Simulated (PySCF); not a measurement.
# C5H8N2: runs on many settings, part 2 of 2

PySCF 2.14.0. Atoms count from 0. Earlier steps stand in the parts before.

## Step 5: NMR shieldings: PBE0/pcSseg-1

What the job is given:

```
{"job": {"kind": "nmr", "xc": "PBE0", "basis": "pcSseg-1", "pop": false, "scf": {"max_cycle": 57}}, "charge": 1, "multiplicity": 1}
C     -2.513513     0.512813     0.248190
C     -1.414250     0.885583    -0.402679
N     -0.161035     0.391806    -0.188869
C      0.191401    -0.634058     0.795637
C      1.705577    -0.788521     0.597188
C      1.950497     0.214252    -0.506032
N      0.897758     0.819674    -0.886194
H     -3.461683     0.957107     0.013157
H     -2.505542    -0.232898     1.022473
H     -1.435562     1.636650    -1.179068
H     -0.361169    -1.553865     0.583274
H     -0.073022    -0.288410     1.799187
H      1.992081    -1.794209     0.285589
H      2.278431    -0.537091     1.491184
H      2.905617     0.419157    -0.946779
```

Level: PBE0/pcSseg-1.

The log of the run:

```text
RuntimeError: Electron number 51 and spin 0 are not consistent
Note mol.spin = 2S = Nalpha - Nbeta, not 2S+1
```

Wall time 0.02 s (1 thread of Arm Neoverse V2, shared host).

Why it failed: Charge and multiplicity don't fit the number of electrons: an even count needs an odd multiplicity, and the reverse. The remedy is to mend the charge or the multiplicity.

## Step 6: Shielding tensors: HSE06/pcSseg-1 in dimethylsulfoxide

The job, as its differences from that of step 5:

```diff
@@ -1,2 +1,2 @@
-{"job": {"kind": "nmr", "xc": "PBE0", "basis": "pcSseg-1", "pop": false, "scf": {"max_cycle": 57}}, "charge": 1, "multiplicity": 1}
+{"job": {"kind": "nmr", "xc": "HSE06", "basis": "pcSseg-1", "solvent": "dimethylsulfoxide", "pop": true, "scf": {"aux": "def2-universal-jkfit"}}, "charge": 0, "multiplicity": 1}
 C     -2.513513     0.512813     0.248190
```

Method: GIAO HSE06/pcSseg-1 NMR shielding, non-relativistic, IEF-PCM dimethylsulfoxide.

The log of the run:

```text
final grid: 121000 points
cycle   1  E = -304.3772699470  dE =  1.127e+00  |g| = 4.356e-01  |ddm| = 3.546e+00
cycle   2  E = -304.3305810023  dE =  4.669e-02  |g| = 6.231e-01  |ddm| = 8.586e-01
cycle   3  E = -304.4227811873  dE = -9.220e-02  |g| = 1.217e-01  |ddm| = 5.371e-01
cycle   4  E = -304.4259754441  dE = -3.194e-03  |g| = 4.316e-02  |ddm| = 1.376e-01
cycle   5  E = -304.4263549463  dE = -3.795e-04  |g| = 1.789e-02  |ddm| = 4.367e-02
cycle   6  E = -304.4264297374  dE = -7.479e-05  |g| = 3.827e-03  |ddm| = 1.540e-02
cycle   7  E = -304.4264326908  dE = -2.953e-06  |g| = 1.093e-03  |ddm| = 3.386e-03
cycle   8  E = -304.4264329389  dE = -2.482e-07  |g| = 2.039e-04  |ddm| = 9.754e-04
cycle   9  E = -304.4264329478  dE = -8.910e-09  |g| = 7.780e-05  |ddm| = 1.941e-04
cycle  10  E = -304.4264329491  dE = -1.217e-09  |g| = 1.719e-05  |ddm| = 5.959e-05
cycle  11  E = -304.4264329491  dE = -5.571e-11  |g| = 6.830e-06  |ddm| = 1.552e-05
converged SCF energy = -304.4264329491

GIAO shielding tensors (ppm)
atom      isotropic    diamagn.    paramagn.     s11        s22        s33       span
  0 C      107.073     256.743    -149.671     31.335    117.370    172.513    141.178
  1 C       44.122     249.425    -205.303    -57.398     59.061    130.704    188.102
  2 N       78.453     331.154    -252.700     23.918     69.615    141.827    117.910
  3 C      141.028     246.593    -105.565    120.048    132.898    170.139     50.091
  4 C      149.470     253.434    -103.964    124.102    152.043    172.265     48.163
  5 C       43.216     253.917    -210.701    -48.530     65.387    112.791    161.321
  6 N     -101.288     324.206    -425.494   -375.577    -76.717    148.430    524.006
  7 H       27.806      28.937      -1.131     25.715     26.465     31.239      5.523
  8 H       28.078      32.961      -4.883     25.336     26.250     32.647      7.311
  9 H       24.466      30.468      -6.002     21.802     24.598     26.997      5.195
 10 H       28.066      31.530      -3.464     23.222     27.536     33.441     10.219
 11 H       28.066      31.275      -3.209     23.225     27.542     33.431     10.206
 12 H       28.524      29.607      -1.084     24.122     26.697     34.752     10.630
 13 H       28.524      29.348      -0.824     24.122     26.695     34.754     10.632
 14 H       25.140      29.969      -4.829     23.316     25.689     26.413      3.097
```

Run time: 21 s. Hardware: 1 thread of Arm Neoverse V2, shared host; peak memory 0.93 GiB.

Shifts follow as δ = σ(reference) − σ, with reference shieldings (ppm) from runs at the same level and on the same kind of geometry: 1H TMS 31.69, 13C TMS 187.2. The references are single molecules in the same continuum. Atoms listed in one row are averaged.

| atoms | environment | σ (ppm) | δ (ppm) |
| --- | --- | --- | --- |
| C5 | C=N carbon | 43.2 | 144.0 |
| C1 | alkene carbon bearing nitrogen | 44.1 | 143.1 |
| C0 | β carbon of an enol-ether or enamine type C=C | 107.1 | 80.1 |
| C3 | sp3 CH2 bonded to N | 141.0 | 46.2 |
| C4 | sp3 CH2 in a ring | 149.5 | 37.7 |
| H9 | hydrogen on an alkene carbon bearing nitrogen | 24.47 | 7.23 |
| H14 | hydrogen on a C=N carbon | 25.14 | 6.55 |
| H7 | hydrogen on a β carbon of an enol-ether or enamine type C=C | 27.81 | 3.89 |
| H10, H11 | hydrogen on an sp3 CH2 bonded to N | 28.07 | 3.63 |
| H8 | hydrogen on a β carbon of an enol-ether or enamine type C=C | 28.08 | 3.61 |
| H12, H13 | hydrogen on an sp3 CH2 in a ring | 28.52 | 3.17 |
| N6 | imine nitrogen | -101.3 | – |
| N2 | enamine nitrogen | 78.5 | – |

Charges from the same density, by scheme (e):

| atoms | Mulliken | IAO | Hirshfeld | ESP fit |
| --- | --- | --- | --- | --- |
| C0 | -0.32 | -0.46 | -0.18 | -0.68 |
| C1 | 0.12 | -0.05 | -0.02 | -0.24 |
| N2 | -0.51 | -0.04 | 0.00 | 0.42 |
| C3 | 0.07 | -0.18 | -0.01 | 0.22 |
| C4 | -0.28 | -0.30 | -0.06 | -0.46 |
| C5 | 0.06 | -0.06 | 0.00 | 0.29 |
| N6 | -0.23 | -0.21 | -0.14 | -0.67 |

Mayer bond orders: C0–C1 1.83, C1–N2 1.06, N2–C3 0.85, C3–C4 1.03, C4–C5 1.01, C5–N6 1.80, N6–N2 1.09.

Ring of atoms N2, C3, C4, C5, N6: NICS(0) -2.6, NICS(1) -2.6, NICS(1)zz -3.0 ppm (means of both faces).

## Step 7: Summary of results

This closing draws on all 2 parts.

| quantity | value |
| --- | --- |
| largest coupling of the table (KT2/6-31++G**) | 1J(C,H) C5–H14, 201.7 Hz |
| 13C shifts against TMS (HSE06/pcSseg-1, dimethylsulfoxide) | 144.0, 143.1, 80.1, 46.2, 37.7 ppm |
| 1H shifts against TMS (HSE06/pcSseg-1, dimethylsulfoxide, means over atoms taken as alike) | 7.23, 6.55, 3.89, 3.63, 3.61, 3.17 ppm |
| shieldings of N (HSE06/pcSseg-1, dimethylsulfoxide) | N6 -101.3, N2 78.5 ppm |
| property runs in this session | 5, of which 2 failed and 1 gave unsound results |

Single values in the summary come from the first run of each kind that ended normally (KT2/6-31++G**; HSE06/pcSseg-1), which need not be the best level. Of the pairs tabulated at KT2/6-31++G**, C5–H14 couples most strongly (201.7 Hz; Fermi contact 200.7 Hz). Couplings across rotatable bonds belong to this one conformer; where others are populated, the observed values are averages. The most deshielded hydrogen is H9 (hydrogen on an alkene carbon bearing nitrogen), at 7.23 ppm: olefinic region. At HSE06/pcSseg-1: The largest span, 524 ppm, is at N6, where the paramagnetic term is -425 ppm. Couplings from bases without tight functions are rough.
